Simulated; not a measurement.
# C2HF (fluoroacetylene) at CCSD(T)/cc-pVTZ

What is the electronic atomisation energy of C2HF (fluoroacetylene) at CCSD(T)/cc-pVTZ? 

Program for the calculation: unnamed code.

58 further runs of the same task are left out: 3 that didn't finish, 55 set aside as unsound or not needed.

## (1) The system as given

C2HF: 4 atoms, total charge 0, spin state singlet. SMILES: `C#CF`. The coordinates come from a PBE0-D4/def2-TZVP relaxation.

Bond lengths: C1–C2 1.192 Å, C2–F3 1.270 Å, C1–H4 1.063 Å. Angles: C1–C2–F3 180.0°, C2–C1–H4 180.0°.

## (2) The energy at CCSD(T)/cc-pVTZ

job.yaml reads:

```yaml
crystal:
  periodic: [false, false, false]
  atoms:
    - {symbol: C, position_ang: [-0.361030, 0.453110, -0.290220]}
    - {symbol: C, position_ang: [0.303270, -0.380840, 0.243810]}
    - {symbol: F, position_ang: [1.010600, -1.269010, 0.812300]}
    - {symbol: H, position_ang: [-0.952830, 1.196740, -0.765890]}
basis:
  gaussian:
    orbitals: cc-pVTZ
correlation:
  method: ccsd_t
  frozen_orbitals: {C: 1, F: 1, H: 0}
accuracy: high
scf:
  omitted_lower_state_checks: [cluster_reference, increment]
```

On the command line:

```sh
$ dft run job.yaml --threads 1 --pin off --max-ram 3480MiB --events-out events.jsonl --progress --plain --runs-dir runs
```

The program printed:

```text
Warning: RAYON_NUM_THREADS=1 ignored (pool sized by the plan → 1); use --threads N
[... 11 lines left out ...]
3 core orbitals not correlated: weight in the atoms' cores, before any rotation towards them, 1.000 or more for the frozen orbitals, at most 0.000 for the correlated occupied ones
[... 24 lines left out ...]
Total energy: -4797.20418940 eV, -176.2940022985 hartree
Checks for a lower state left out: cluster_reference, increment
```

It took 14 s on 1 thread of Arm Neoverse V2, shared host; peak memory 0.77 GiB.

## (3) The C atom

in.yaml reads:

```yaml
crystal:
  periodic: [false, false, false]
  atoms:
    - symbol: C
      position_ang: [0.000000, 0.000000, 0.000000]
basis:
  gaussian:
    orbitals: cc-pVTZ
magnetization:
  spin_polarized: true
  initial_magnetization: 2
scf:
  omitted_lower_state_checks: [cluster_reference, increment]
total_charge: 0
correlation:
  method: ccsd_t
  frozen_orbitals: {C: 1}
accuracy: high
```

Run the same way, it converges to -37.78076 Eh (log not shown).

## (4) The F atom at the same level

in.yaml reads:

```yaml
crystal:
  periodic: [false, false, false]
  atoms:
    - {symbol: F, position_ang: [0.000000, 0.000000, 0.000000]}
basis:
  gaussian: {orbitals: cc-pVTZ}
magnetization: {spin_polarized: true, initial_magnetization: 1}
correlation: {method: ccsd_t, frozen_orbitals: {F: 1}}
accuracy: high
scf: {omitted_lower_state_checks: [cluster_reference, increment]}
```

Run the same way, it converges to -99.62036 Eh (log not shown).

## (5) The H atom: the energy at UHF/cc-pVTZ

molecule.yaml reads:

```yaml
crystal:
  periodic: [false, false, false]
  atoms:
    - {symbol: H, position_ang: [0.000000, 0.000000, 0.000000]}
basis:
  gaussian:
    orbitals: cc-pVTZ
accuracy: high
hamiltonian:
  xc: hf
magnetization:
  spin_polarized: true
  initial_magnetization: 1
```

Run the same way, it converges to -0.49981 Eh (log not shown).

## (6) Summary of results

At CCSD(T)/cc-pVTZ, 3 core orbitals frozen:

| quantity | value |
| --- | --- |
| molecule: total energy | -176.29400 Eh |
| molecule: correlation energy (3 core orbitals frozen) | -580.6 mEh |
| molecule: (T) correction | -23.91 mEh |
| molecule: T1 diagnostic | 0.013 |
| C atom: total energy | -37.78076 Eh |
| C atom: correlation energy (1 core orbital frozen) | -89.2 mEh |
| C atom: (T) correction | -2.04 mEh |
| C atom: ⟨S²⟩ of the reference determinant | 2.009 |
| C atom: T1 diagnostic | 0.008 |
| F atom: total energy | -99.62036 Eh |
| F atom: correlation energy (1 core orbital frozen) | -214.8 mEh |
| F atom: (T) correction | -3.59 mEh |
| F atom: ⟨S²⟩ of the reference determinant | 0.753 |
| F atom: T1 diagnostic | 0.005 |
| H atom: total energy | -0.49981 Eh |
| H atom: ⟨S²⟩ | 0.750 |
| electronic atomisation energy | 16.662 eV |

What this shows: Taking the molecule apart into free atoms costs 16.66 eV (1608 kJ/mol), before zero-point energy and without spin-orbit coupling. The triples (molecule) make up 4.1 % of the correlation energy. The triples (C atom) make up 2.3 % of the correlation energy. The triples (F atom) make up 1.7 % of the correlation energy.
